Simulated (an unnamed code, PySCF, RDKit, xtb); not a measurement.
# InH2Cl: ranking a sample of isomers, part 2 of 2

A sample of isomers of InH2Cl is drawn. Aim: find which of them has the lowest free energy at 298.15 K, then its properties. The sample is small against all isomers, and the most stable one of this formula need not be in it.

xtb, the unnamed code and PySCF; isolated molecules. Earlier steps stand in the parts before.

**14. Electronic excitations (TD-PBE0/def2-SVPD)**

An in-house driver calls PySCF's response routines at TD-PBE0/def2-SVPD; it has no typed input.

The log of the run:

```text
coarse grid: 19352 points
cycle   1  E = -650.4691557679  dE = -2.065e+01  |g| = 1.853e+00  |ddm| = 1.279e+01
cycle   2  E = -650.3148917649  dE =  1.543e-01  |g| = 2.255e+00  |ddm| = 6.425e+00
cycle   3  E = -651.2638031636  dE = -9.489e-01  |g| = 4.070e-02  |ddm| = 2.121e+00
cycle   4  E = -651.2642057347  dE = -4.026e-04  |g| = 2.080e-02  |ddm| = 1.246e-01
cycle   5  E = -651.2643494364  dE = -1.437e-04  |g| = 8.023e-03  |ddm| = 4.022e-02
cycle   6  E = -651.2643678283  dE = -1.839e-05  |g| = 1.319e-03  |ddm| = 1.140e-02
cycle   7  E = -651.2643683406  dE = -5.123e-07  |g| = 4.139e-04  |ddm| = 2.667e-03
final grid: 36536 points
cycle   8  E = -651.2644056413  dE = -1.530e-08  |g| = 3.648e-04  |ddm| = 1.080e-03
cycle   9  E = -651.2644056288  dE =  1.247e-08  |g| = 4.198e-04  |ddm| = 1.095e-03
cycle  10  E = -651.2644056813  dE = -5.251e-08  |g| = 2.437e-05  |ddm| = 5.841e-04
cycle  11  E = -651.2644056815  dE = -1.830e-10  |g| = 2.692e-06  |ddm| = 3.042e-05
converged SCF energy = -651.2644056815

Static polarisability (au): isotropic 52.096, principal 39.798 53.255 63.236

Singlet excitations
state   eV       nm        f      main configurations
  1   4.8811    254.0   0.00000   H->L 0.99
  2   5.6952    217.7   0.02336   H-1->L 0.95
  3   5.9594    208.0   0.01197   H-2->L 0.99
  4   6.0404    205.3   0.00000   H-3->L 0.99
  5   6.1949    200.1   0.05513   H->L+1 0.89
  6   6.5137    190.3   0.02585   H-1->L+1 0.97
  7   7.2140    171.9   0.00545   H->L+2 0.88, H-3->L+1 0.09
  8   7.5685    163.8   0.04210   H->L+3 0.59, H-3->L+1 0.34

Triplet excitations (Tamm-Dancoff, eV): 4.6553 5.1883 5.3792
```

The roots found:

```tsv
excited state	energy (eV)	strength
1	4.881	0.0000
2	5.695	0.0234
3	5.959	0.0120
4	6.040	0.0000
5	6.195	0.0551
6	6.514	0.0259
7	7.214	0.0054
8	7.569	0.0421
```

**15. The cation at the same geometry (PBE0/def2-TZVPD)**

input.yaml reads:

```yaml
crystal:
  periodic: [false, false, false]
  atoms:
    - {symbol: Cl, position_ang: [-2.852384, -0.185369, -1.175200]}
    - {symbol: In, position_ang: [-0.845908, -1.261013, -1.819129]}
    - {symbol: H, position_ang: [0.312290, -1.311321, -0.556176]}
    - {symbol: H, position_ang: [-0.882321, -1.812074, -3.442093]}
basis:
  gaussian:
    orbitals: def2-TZVPD
total_charge: 1
magnetization:
  spin_polarized: true
  initial_magnetization: 1
hamiltonian:
  xc: pbe0
```

Started as:

```
$ dft run input.yaml --threads 2 --pin off --max-ram 5220MiB --events-out events.jsonl --progress --plain --runs-dir runs
```

The log of the run:

```text
Warning: RAYON_NUM_THREADS=2 ignored (pool sized by the plan → 2); use --threads N
[... 2 set-up lines as earlier in the session ...]
  parameter a = 0.25
  parameter kappa = 0.804
  parameter beta = 0.06672455060314922
  exchange = (1 - a)*pbe_x(kappa = kappa, mu = beta*pi^2/3) + a*exact_x
  correlation = pbe_c(beta = beta)
923 factors; their error is unknown
mean field evaluation 1: about -17709.2981 eV, gradient 3.2e1 eV
mean field evaluation 2: about -17619.4233 eV, gradient 1.0e2 eV
mean field evaluation 4: about -17714.9344 eV, gradient 1.0e1 eV
mean field evaluation 8: about -17715.6600 eV, gradient 1.1e-1 eV
mean field evaluation 16: about -17715.7283 eV, gradient 1.0e-3 eV
mean field -17715.72828145 eV, -651.0410061913 hartree, gradient 2.9e-5 eV, S^2 0.761546; 2 other end points of the search recorded, 0 dependent functions left out
reference -17715.72831302 eV, -651.0410073516 hartree; 20, 19 occupied and 100, 101 virtual orbitals, 923 factors
Total energy: -17715.72831302 eV, -651.0410073516 hartree
```

Run time: 4.2 s. Hardware: 2 threads of Arm Neoverse V2, shared host.

Difference from the parent: 10.44 eV.

**16. The anion at the same geometry (PBE0/def2-TZVPD)**

Edit input.yaml of step 15 so:

```diff
@@ -8,9 +8,6 @@
 basis:
-  gaussian:
-    orbitals: def2-TZVPD
-total_charge: 1
-magnetization:
-  spin_polarized: true
-  initial_magnetization: 1
-hamiltonian:
-  xc: pbe0
+  gaussian: {orbitals: def2-TZVPD}
+magnetization: {spin_polarized: true, initial_magnetization: 1}
+scf: {lower_state_search: "off"}
+total_charge: -1
+hamiltonian: {xc: pbe0}
```

Started as:

```
$ dft run input.yaml --threads 2 --pin off --max-ram 5220MiB --events-out events.jsonl --progress --plain --runs-dir runs
```

The log of the run, cut to the lines that bear on the results:

```text
Warning: RAYON_NUM_THREADS=2 ignored (pool sized by the plan → 2); use --threads N
[... 2 set-up lines as earlier in the session ...]
[...]
923 factors; their error is unknown
[...]
mean field -17726.65823192 eV, -651.4426744627 hartree, gradient 1.5e-6 eV, S^2 0.754098; 0 other end points of the search recorded, 0 dependent functions left out
reference -17726.65826983 eV, -651.4426758559 hartree; 21, 20 occupied and 99, 100 virtual orbitals, 923 factors
Total energy: -17726.65826983 eV, -651.4426758559 hartree
Checks for a lower state left out: stability, starts, cluster_reference, orbital_swaps, neighbouring_geometries, increment
```

Wall time 2 s (2 threads of Arm Neoverse V2, shared host).

Parent less the species with the added electron: 0.49 eV.

**17. The triplet at the same geometry (PBE0/def2-TZVPD)**

Edit input.yaml of step 16 so:

```diff
@@ -9,5 +9,3 @@
   gaussian: {orbitals: def2-TZVPD}
-magnetization: {spin_polarized: true, initial_magnetization: 1}
-scf: {lower_state_search: "off"}
-total_charge: -1
+magnetization: {spin_polarized: true, initial_magnetization: 2}
 hamiltonian: {xc: pbe0}
```

Started as:

```
$ dft run input.yaml --threads 2 --pin off --max-ram 5220MiB --events-out events.jsonl --progress --plain --runs-dir runs
```

The log of the run, cut to the lines that bear on the results:

```text
Warning: RAYON_NUM_THREADS=2 ignored (pool sized by the plan → 2); use --threads N
[... 7 set-up lines as earlier in the session ...]
923 factors; their error is unknown
mean field evaluation 1: about -17721.0354 eV, gradient 7.8e0 eV
mean field evaluation 2: about -17721.0949 eV, gradient 7.0e0 eV
mean field evaluation 4: about -17721.3487 eV, gradient 1.5e0 eV
mean field evaluation 8: about -17721.3653 eV, gradient 8.3e-2 eV
mean field evaluation 16: about -17721.4363 eV, gradient 2.9e-5 eV
mean field evaluation 32: about -17721.4363 eV, gradient 2.3e-5 eV
mean field -17721.43634604 eV, -651.2507736959 hartree, gradient 2.3e-5 eV, S^2 2.009359; 3 other end points of the search recorded, 0 dependent functions left out
reference -17721.43639365 eV, -651.2507754458 hartree; 21, 19 occupied and 99, 101 virtual orbitals, 923 factors
Total energy: -17721.43639365 eV, -651.2507754458 hartree
```

Run time: 4.5 s. Hardware: 2 threads of Arm Neoverse V2, shared host.

It lies 4.74 eV above the singlet.

**18. Stability of the closed-shell solution (PBE0/def2-SVP)**

calc.py reads:

```python
# [Cl][InH2]
from pyscf import gto, dft

mol = gto.M(
    atom=[
    ('Cl', (-2.852384, -0.185369, -1.175200)),
    ('In', (-0.845908, -1.261013, -1.819129)),
    ('H', (0.312290, -1.311321, -0.556176)),
    ('H', (-0.882321, -1.812074, -3.442093)),
],
    basis='def2-svp',
    verbose=3,
    max_memory=3720,
    ecp={'In': 'def2-svp'},
    charge=0,
)

mf = dft.RKS(mol)
mf.xc = 'pbe0'
mf = mf.density_fit(auxbasis='def2-universal-jkfit')
mf.grids.level = 3
mf.max_cycle = 100
mf.kernel()
if not mf.converged:
    mf = mf.newton().run(mf.mo_coeff, mf.mo_occ)

e_final = mf.e_tot
print('Final energy', e_final)
mo_i, mo_e, stable_i, stable_e = mf.stability(internal=True, external=True, return_status=True)
print('stable: internal', stable_i, 'external', stable_e)
```

Started as:

```
$ OMP_NUM_THREADS=2 python calc.py
```

The log of the run:

```text
converged SCF energy = -651.255075562239
Final energy -651.2550755622389
<class 'pyscf.df.df_jk.DFRKS'> wavefunction is stable in the internal stability analysis
<class 'pyscf.df.df_jk.DFRKS'> wavefunction is stable in the real -> complex stability analysis
<class 'pyscf.df.df_jk.DFRKS'> wavefunction is stable in the RHF/RKS -> UHF/UKS stability analysis
stable: internal True external True
```

**19. Results**

This closing draws on all 2 parts.

| quantity | value |
| --- | --- |
| lowest structure found | [Cl][InH2], singlet, C2v |
| next finalist | [Cl][InH2], triplet, 63.6 kcal/mol higher in G |
| share at equilibrium, among the finalists | 100.0 % |
| funnel | 2 starts, 1 minima at GFN2-xTB, 2 screening runs, 2 relaxed, 2 ranked |
| harmonic wavenumbers, lowest and highest (PBE0-D4/def2-SVP) | 359 and 1852 cm⁻¹ |
| rotational constants, same geometry | 3.343, 0.1091, 0.1056 cm⁻¹ |
| dipole moment (PBE0/def2-TZVPD) | 2.97 D |
| HOMO energy (PBE0/def2-TZVPD) | -8.23 eV |
| LUMO energy (PBE0/def2-TZVPD) | -2.04 eV |
| HOMO–LUMO gap (PBE0/def2-TZVPD) | 6.19 eV |
| lowest excitation (TD-PBE0/def2-SVPD) | 4.88 eV (f = 0.000) |
| strongest of the states computed, same level | 6.19 eV (f = 0.055) |
| lowest triplet excitation, same level, Tamm-Dancoff | 4.66 eV |
| vertical ionisation energy | 10.44 eV |
| vertical electron affinity | 0.49 eV |
| vertical triplet less singlet | +4.74 eV |

**Reading.** The lowest structure found is `[Cl][InH2]`. Spin-orbit coupling, which matters for elements this heavy, is left out. Lowest found is not proven lowest: the search is finite, and each finalist counts with one conformer. Only 1 drawn pattern was tried, so whole families of isomers are missing, and the result ranks this sample alone.
